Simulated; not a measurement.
# In2AsN (ordered alloy on zincblende lattice): maximally localised Wannier functions, part 3 of 4

Aim: build maximally localised Wannier functions for In2AsN (ordered alloy on zincblende lattice) from several sets of trial orbitals, and check spreads and centres, and how well the models interpolate the bands. The runs, in order: PBE, anion s p, 6×6×6; PBE, anion s p, 4×4×4; PBE, anion s p, 8×8×8; PBE, anion p, 6×6×6; PBE, all s p, disentangled, 6×6×6; PBE, cation s and anion p, disentangled, 6×6×6; r2SCAN, anion s p, 6×6×6; r2SCAN, all s p, disentangled, 6×6×6; r2SCAN, anion p, 6×6×6 (level, trial orbitals, Wannier mesh).

Plane waves, PAW; no spin-orbit coupling unless a run is so named. The steps go on from the part before.

## 7. PBE, cation s and anion p, disentangled, 6×6×6

File input.yaml:

```yaml
crystal:
  lattice:
    - [1.9431758208, 1.1218930832, 6.5757277248]
    - [-1.9431758208, 1.1218930832, 6.5757277248]
    - [0.0, -2.2437861664, 6.5757277248]
  atoms:
    - { symbol: "N", position: [-0.0003878377, -0.0003878377, -0.0003878377] }
    - { symbol: As, position: [0.5035106639, 0.5035106639, 0.5035106639] }
    - { symbol: In, position: [0.637602153, 0.637602153, 0.637602153] }
    - { symbol: In, position: [0.1092750209, 0.1092750209, 0.1092750209] }
kpoints:
  mp_grid: { grid: [6, 6, 6] }
  band_path:
    path:
      - [[0.0, 0.0, 0.0], [-0.5, -0.5, -0.5], [-0.5, -0.1860721309109, -0.8139278690891]]
      - [[-0.1860721309109, 0.1860721309109, -0.5], [8.453036371176e-18, 1.144715257533e-16, -0.5], [0.0, 0.0, 0.0], [-1.367868295431e-16, 0.3430360654554, -0.3430360654554]]
      - [[-0.3430360654554, 2.378705513522e-16, -0.6569639345446], [-0.5, 8.164951417235e-17, -0.5], [0.0, 0.0, 0.0]]
    npoints: 10
hamiltonian:
  xc: pbe
scf:
  occupations: { method: fermi_dirac, width: 0.02 }
  n_extra_bands: 8
output:
  forces: false
  stress: false
  eigenvalues: true
  wannier:
    kmesh: [6, 6, 6]
    projections:
      - { species: In, l: s, shell: 5 }
      - { species: "N", l: p, shell: 2 }
      - { species: As, l: p, shell: 4 }
    minimise: true
    write_hr: true
    conv_tol: 1.0e-08
    max_iter: 3000
    disentanglement: { window: [-0.57, 21.43], frozen_window: [2.43, 10.23] }
```

The run is started by

```sh
$ dft run input.yaml --threads 4 --pin off --max-ram 3686MiB --backend cpu --events-out ev --progress --plain --runs-dir out
```

The program printed:

```text
Warning: RAYON_NUM_THREADS=4 ignored (pool sized by the plan → 4); use --threads N
basis.fft_grid_basis auto: the FFT boxes are laid along the combinations [[1, 0, -1], [0, 1, -1], [0, 0, 1]] of the cell's own vectors, 3.886, 3.886 and 6.948 Å long. The dense box has 27×27×48 points. Along the cell's own vectors, as sized, it would have 48×48×48, 3.16 times as many. Of the 6 symmetry operations that the crystal satisfies within crystal.symmetry.tolerance (time reversal apart; of a slab, those that keep its plane) the dense box along the cell's own vectors carries 6, and the one as laid loses 4 of those. basis.fft_grid_basis: typed keeps the cell's own vectors: state it where this run's energies or levels are differenced outside the engine with another run's, or held beside a run that keeps those vectors.
scf.n_extra_bands = 8 over 23 filled bands (N_el = 46.0): the run solves 31 bands
Engine: dft, aarch64-unknown-linux-gnu
Pseudopotentials: kind: paw
Pseudopotential: N, paw, valence charge 5, recommended cutoff 420 eV (normal), N.paw
Pseudopotential: As, paw, valence charge 15, recommended cutoff 420 eV (normal), As.paw
Pseudopotential: In, paw, valence charge 13, recommended cutoff 420 eV (normal), In.paw
Functional definition: PBE
  parameter kappa = 0.804
  parameter beta = 0.06672455060314922
  exchange = pbe_x(kappa = kappa, mu = beta*pi^2/3)
  correlation = pbe_c(beta = beta)
Crystal: 4 atoms, lattice volume = 86.012 Å³
Basis set: ecut = 420 eV, 1725 PW (Γ), FFT grids on a1−a3, a2−a3, a3
Bands: 31, of which v1, the nominal top of the filled ones, is band 23 counted from 1 (22 counted from 0)
Symmetry: 6 space group operations
Space group: R3m (ITA 160), of the structure as read, at distance tolerance 4.4e-5 Å
k-points: 32 of 216 (time reversal used)
Non-local potential: N, projectors of the file, l = 0: 2, l = 1: 2, l = 2: 1
Non-local potential: As, projectors of the file, l = 0: 2, l = 1: 2, l = 2: 3, l = 3: 1
Non-local potential: In, projectors of the file, l = 0: 2, l = 1: 2, l = 2: 2, l = 3: 2
PAW form: soft (Blöchl's): semilocal exchange-correlation on the pseudo side does not see the compensation charge
PAW one-centre angular grid: N, 110 points (default); XC on 64 Gauss nodes
PAW one-centre angular grid: As, 590 points (default); XC on 64 Gauss nodes
PAW one-centre angular grid: In, 590 points (default); XC on 64 Gauss nodes
Initial density: superposition of atomic densities (neutral atoms: chi_scale 0, normalization atom), corrected by the library's trained network
Initial wavefunctions: pseudopotential atomic-orbital guess
Functional: x = pbe(κ = 0.804, μ = 0.2195149727645171), c = pbe(β = 0.06672455060314922)
SCF iter   1: F=—  HF=-16435.132150 eV  |F-HF|=—  |Δ(HF+E_count)|=         —  Δρ=3.44e-3  dr2=2.16e-2  ethr=1.77e-3  ⟨swp⟩=6.1  Hψ=4522  notcnv=0
preconditioner: auto → LDOS  [insulator: Δε(μ)=0.081 eV  Ē_g=15.458 eV  σ=0.020 eV  W_gap=0.69  n_scr=28 (ndim 8)  ℏωp=24.0 eV  f_vac=0.039  D(μ)=0.80/eV (n_scr^D=2)  ε∞_Penn≈3.4  β→1.0]
SCF iter   2: F=—  HF=-16435.130538 eV  |F-HF|=—  |Δ(HF+E_count)|=   1.61e-3  Δρ=2.37e-3  dr2=8.59e-3  ethr=4.69e-5  ⟨swp⟩=3.0  Hψ=1631  notcnv=0  defer=74
SCF iter   3: F=—  HF=-16435.128942 eV  |F-HF|=—  |Δ(HF+E_count)|=   1.60e-3  Δρ=4.26e-4  dr2=3.51e-4  ethr=1.87e-5  ⟨swp⟩=2.9  Hψ=1621  notcnv=0  defer=74
SCF iter   4: F=—  HF=-16435.128870 eV  |F-HF|=—  |Δ(HF+E_count)|=   7.20e-5  Δρ=9.43e-5  dr2=1.52e-5  ethr=7.63e-7  ⟨swp⟩=2.0  Hψ=1466  notcnv=0  defer=74
SCF iter   5: F=—  HF=-16435.128869 eV  |F-HF|=—  |Δ(HF+E_count)|=   7.26e-7  Δρ=2.40e-5  dr2=4.70e-7  ethr=3.31e-8  ⟨swp⟩=2.0  Hψ=1451  notcnv=0  defer=74
SCF iter   6: F=-16435.128869 eV  HF=-16435.128869 eV  |F-HF|=2.85e-9  |Δ(HF+E_count)|=   2.59e-7  Δρ=7.82e-6  dr2=6.12e-8  ethr=2.17e-10  ⟨swp⟩=7.2  Hψ=3911  notcnv=0
SCF 1 converged in 6 iterations: F = -16435.128869 eV  dr2 = 6.12e-8
NSCF: frozen V_eff on 73 k-points
NSCF: frozen V_eff on 34 k-points
the Wannier pass solved 34 of the 216 points of its mesh, and has the states at the others by symmetry: states obtained by the crystal's operations at points that were solved too leave a residual of 3.17e-13 eV (read by the count's bands and the next), within 5.56e-6 eV
NSCF: frozen V_eff on 34 k-points
the Wannier pass solved 34 of the 216 points of its mesh, and has the states at the others by symmetry: states obtained by the crystal's operations at points that were solved too leave a residual of 2.39e-13 eV (read by the count's bands and the next), within 5.56e-6 eV
NSCF: frozen V_eff on 34 k-points
the Wannier pass solved 34 of the 216 points of its mesh, and has the states at the others by symmetry: states obtained by the crystal's operations at points that were solved too leave a residual of 4.70e-13 eV (read by the count's bands and the next), within 5.56e-6 eV
SCF converged after 6 iterations
Free energy (F): -16435.128869 eV
Harris-Foulkes:  -16435.128869 eV  (|F-HF|=2.85e-9)
Internal energy: -16435.126816 eV  (E = F + TS)
E sigma→0 (E₀):  -16435.127842 eV
Entropy (-TS):   -0.002053 eV (-0.513 meV/atom)
Fermi energy:    9.020374 eV
--- Per-component energies (eV) ---
  E_band       = -314.066139
  E_kinetic    = 717.339300
  E_local      = -4533.385806  (includes V_loc(G=0)·N_el)
  E_nonlocal   = 111.183565
  E_hartree    = 2070.218291
  E_xc         = -568.691315
  E_vxc        = -352.814227  (∫ρ·V_xc dr)
  E_paw        = -10274.196349  (= ΣΔE_a)
  E_vpaw       = -396.832513  (= ΣTr[D̂ρ^β])
  E_aug_tail   = 0.000149  (compensation charges beyond the density's cutoff)
  E_ewald      = -3957.594653
  E_smearing   = -0.002053  (= −TS)
  E_closure    = 0.000000  (closes the sum)
  Σ components = -16435.128869   (vs F -16435.128869, Δ=0.00e0)
--- Band table (eV; the first three rows and the last of 32) ---
  k-point 0: bands = ["-26.0024", "-25.9947", "-25.9947", "-25.9671", "-25.9671", "-6.4092", "-5.6482", "-5.6482", "-5.6207", "-5.5525", "-5.5525", "-5.4300", "-5.4300", "-5.2562", "-5.2562", "-4.6374", "-2.4628", "2.6153", "7.0155", "7.0155", "7.0397", "7.9535", "9.4274", "9.4274", "11.7333", "14.3135", "14.4501", "14.4501", "15.0180", "15.2031", "15.2031"]
  k-point 1: bands = ["-26.0022", "-25.9948", "-25.9947", "-25.9671", "-25.9666", "-6.4319", "-5.7133", "-5.6308", "-5.5711", "-5.5403", "-5.5361", "-5.4576", "-5.4107", "-5.2793", "-5.2583", "-4.4017", "-2.2162", "2.8662", "5.4709", "6.7780", "7.1490", "7.6906", "8.9168", "9.0125", "12.6986", "13.4765", "13.8528", "14.8448", "15.1374", "15.5861", "15.9078"]
  k-point 2: bands = ["-26.0017", "-25.9950", "-25.9946", "-25.9670", "-25.9656", "-6.4870", "-5.7302", "-5.6106", "-5.6071", "-5.5692", "-5.4908", "-5.4139", "-5.3728", "-5.3128", "-5.2574", "-3.8841", "-1.6141", "3.2015", "4.3333", "5.2525", "6.3499", "6.8628", "8.1395", "10.2302", "12.1587", "12.4348", "13.5034", "15.1110", "15.4032", "15.9687", "17.2769"]
  k-point 31: bands = ["-26.0024", "-25.9947", "-25.9947", "-25.9671", "-25.9671", "-6.4098", "-5.6410", "-5.6410", "-5.6265", "-5.5449", "-5.5449", "-5.4425", "-5.4425", "-5.2593", "-5.2593", "-4.4440", "-2.9006", "4.2100", "4.8635", "7.0586", "7.0586", "9.0802", "9.3082", "9.3082", "11.4471", "12.7698", "14.6293", "14.6293", "15.6336", "15.6336", "16.1638"]
Wannier search: line search 1 of at most 3000: gauge-dependent spread (as the search counts it) 1.4005849 Å², largest recent change 1.5e0 Å² and fall left 3.5e-3 Å² against conv_tol 1.0e-8 Å², 0 stops escaped
```

Wall time 15 s (4 threads of Arm Neoverse V1, shared host); peak memory 0.6 GiB.

The windows are typed on the program's own energy scale, on which the last band filled by count tops at 9.43 eV (the bands overlap, so it is not filled everywhere).

The head of wannier.spreads.toml:

```toml
omega_i_ang2 = 20.02122601907905
omega_d_ang2 = 0.12618559060554116
omega_od_ang2 = 1.2113362506823482
omega_total_ang2 = 21.35874786036694
least_projectability = 0.2770474476773915
b_vectors_match_mmn = true
n_iter = 40
converged = true
rejected_fitted_steps = 1
dis_converged = true
dis_n_iter = 499
dis_n_moved = 0
dis_level_miss = 0.0073887756290077645
```

The functions (centres in Å, on-site energies from the highest level of the last filled band):

```tsv
n	x	y	z	spread (Å²)	on-site (eV)	nearest atoms	distance (Å)
1	0.000	0.000	12.929	3.063	-0.501	In3	0.35
2	0.000	0.000	1.821	3.458	0.149	In4	0.33
3	-0.126	0.073	-0.064	1.710	-2.930	N1	0.16
4	0.126	0.073	-0.064	1.710	-2.929	N1	0.16
5	0.000	-0.146	-0.064	1.710	-2.929	N1	0.16
6	-0.024	0.014	10.311	3.295	-2.990	As2	0.38
7	0.125	0.180	9.720	3.206	-2.794	As2	0.31
8	-0.094	-0.198	9.720	3.206	-2.794	As2	0.31
```

The largest hoppings ⟨m, 0|H|n, R⟩, one of each Hermitian pair (signs follow the phases of the functions):

```tsv
m	n	R	distance (Å)	t (eV)
1	4	0 1 1	2.10	-1.750
1	5	1 1 0	2.10	1.750
1	3	1 0 1	2.10	1.750
2	5	0 0 0	1.89	-1.481
2	4	0 0 0	1.89	1.481
2	3	0 0 0	1.89	-1.480
1	6	0 0 0	2.62	-1.469
7	2	1 0 0	2.44	-1.188
8	2	0 0 1	2.44	1.188
6	2	0 1 0	2.93	1.184
6	2	0 0 1	2.96	1.030
6	2	1 0 0	2.96	1.030
8	2	0 1 0	2.63	-0.761
7	2	0 1 0	2.63	0.761
```

Interpolated bands at the corners of the path, eV from the highest level of the last filled band:

```tsv
point	e1	e2	e3	e4	e5	e6	e7	e8
Γ	-6.81	-2.41	-2.41	-2.39	-1.47	0.00	0.00	4.10
T	-5.22	-4.56	-2.37	-2.37	-0.35	-0.12	-0.12	3.00
H_2	-6.35	-6.08	-4.41	-3.77	-3.05	-2.52	2.67	3.02
H_0	-6.35	-6.08	-4.41	-3.77	-3.05	-2.52	2.67	3.02
L	-6.37	-5.84	-3.76	-3.71	-3.27	-1.61	1.58	3.49
Γ	-6.81	-2.41	-2.41	-2.39	-1.47	0.00	0.00	4.10
S_0	-6.31	-6.08	-4.49	-3.74	-3.11	-2.53	2.76	3.04
S_2	-6.32	-6.08	-4.49	-3.75	-3.11	-2.53	2.76	3.05
F	-6.71	-6.34	-3.43	-3.38	-2.00	-1.33	0.15	3.62
Γ	-6.81	-2.41	-2.41	-2.39	-1.47	0.00	0.00	4.10
```

Along the path each interpolated band stays within 0.00, 0.01, 0.04, 0.03, 0.06, 0.05, 0.39, 0.85 eV of the nearest computed level, from the lowest band up; bands outside the frozen window needn't match, and between the mesh's points a coarse mesh lets the others stray too.

The least projectability is 0.28: some state is hardly reached by the trial orbitals.

## 8. r2SCAN, anion s p, 6×6×6

Changes to input.yaml since step 7:

```diff
@@ -19,6 +19,6 @@
 hamiltonian:
-  xc: pbe
+  xc: r2scan
 scf:
   occupations: { method: fermi_dirac, width: 0.02 }
-  n_extra_bands: 8
+  n_extra_bands: 6
 output:
@@ -30,4 +30,5 @@
     projections:
-      - { species: In, l: s, shell: 5 }
+      - { species: "N", l: s, shell: 2 }
       - { species: "N", l: p, shell: 2 }
+      - { species: As, l: s, shell: 4 }
       - { species: As, l: p, shell: 4 }
@@ -37,2 +38 @@
     max_iter: 3000
-    disentanglement: { window: [-0.57, 21.43], frozen_window: [2.43, 10.23] }
```

The run is started by

```sh
$ dft run input.yaml --threads 4 --pin off --max-ram 3686MiB --backend cpu --events-out ev --progress --plain --runs-dir out
```

The program printed, shortened:

```text
Warning: RAYON_NUM_THREADS=4 ignored (pool sized by the plan → 4); use --threads N
[...]
scf.n_extra_bands = 6 over 23 filled bands (N_el = 46.0): the run solves 29 bands
[...]
[... 1 set-up line as earlier in the session ...]
Pseudopotential: N, paw, valence charge 5, recommended cutoff 500 eV (meta_gga), N.paw
Pseudopotential: As, paw, valence charge 15, recommended cutoff 500 eV (meta_gga), As.paw
[...]
SCF converged after 7 iterations
Free energy (F): -16472.957210 eV
[...]
E sigma→0 (E₀):  -16472.956810 eV
Entropy (-TS):   -0.000801 eV (-0.200 meV/atom)
Fermi energy:    8.941417 eV
[...]
--- Band table (eV; the first three rows and the last of 32) ---
[...]
Wannier search: line search 1 of at most 3000: gauge-dependent spread (as the search counts it) 4.2858624 Å², largest recent change 7.5e-1 Å² and fall left 1.4e-2 Å² against conv_tol 1.0e-8 Å², 0 stops escaped
```

Wall time 16 s (4 threads of Arm Neoverse V1, shared host); peak memory 0.66 GiB.

wannier.win names the bands that the functions span: 17, combinations of 16-24 (counted from 1; 23 are filled by count, though the bands overlap). Combinations are drawn from entangled bands, so such a model needn't follow any one band.

The head of wannier.spreads.toml:

```toml
omega_i_ang2 = 16.286574664319858
omega_d_ang2 = 0.03308948234118097
omega_od_ang2 = 1.1737263164828888
omega_total_ang2 = 17.49339046314393
least_projectability = 0.46590539886008564
b_vectors_match_mmn = true
n_iter = 27
converged = true
rejected_fitted_steps = 2
```

The functions (centres in Å, on-site energies from the highest level of the last filled band):

```tsv
n	x	y	z	spread (Å²)	on-site (eV)	nearest atoms	distance (Å)
1	0.000	0.000	0.783	2.324	-8.555	N1	0.79
2	0.365	0.210	-0.071	2.014	-5.964	N1	0.43
3	-0.365	0.210	-0.071	2.014	-5.964	N1	0.43
4	0.000	-0.421	-0.071	2.014	-5.964	N1	0.43
5	-0.686	0.396	9.528	2.258	-5.286	As2	0.89
6	0.000	0.000	10.738	2.354	-5.911	As2	0.80
7	0.686	0.396	9.528	2.258	-5.286	As2	0.89
8	0.000	-0.792	9.528	2.258	-5.286	As2	0.89
```

Along the path each interpolated band stays within 1.07, 0.02, 0.05, 0.36, 0.11, 0.52, 0.41, 0.06 eV of the nearest computed level, from the lowest band up.

Misses of an eV or more mean that the model does not follow those bands.

[end of part 3 of 4]
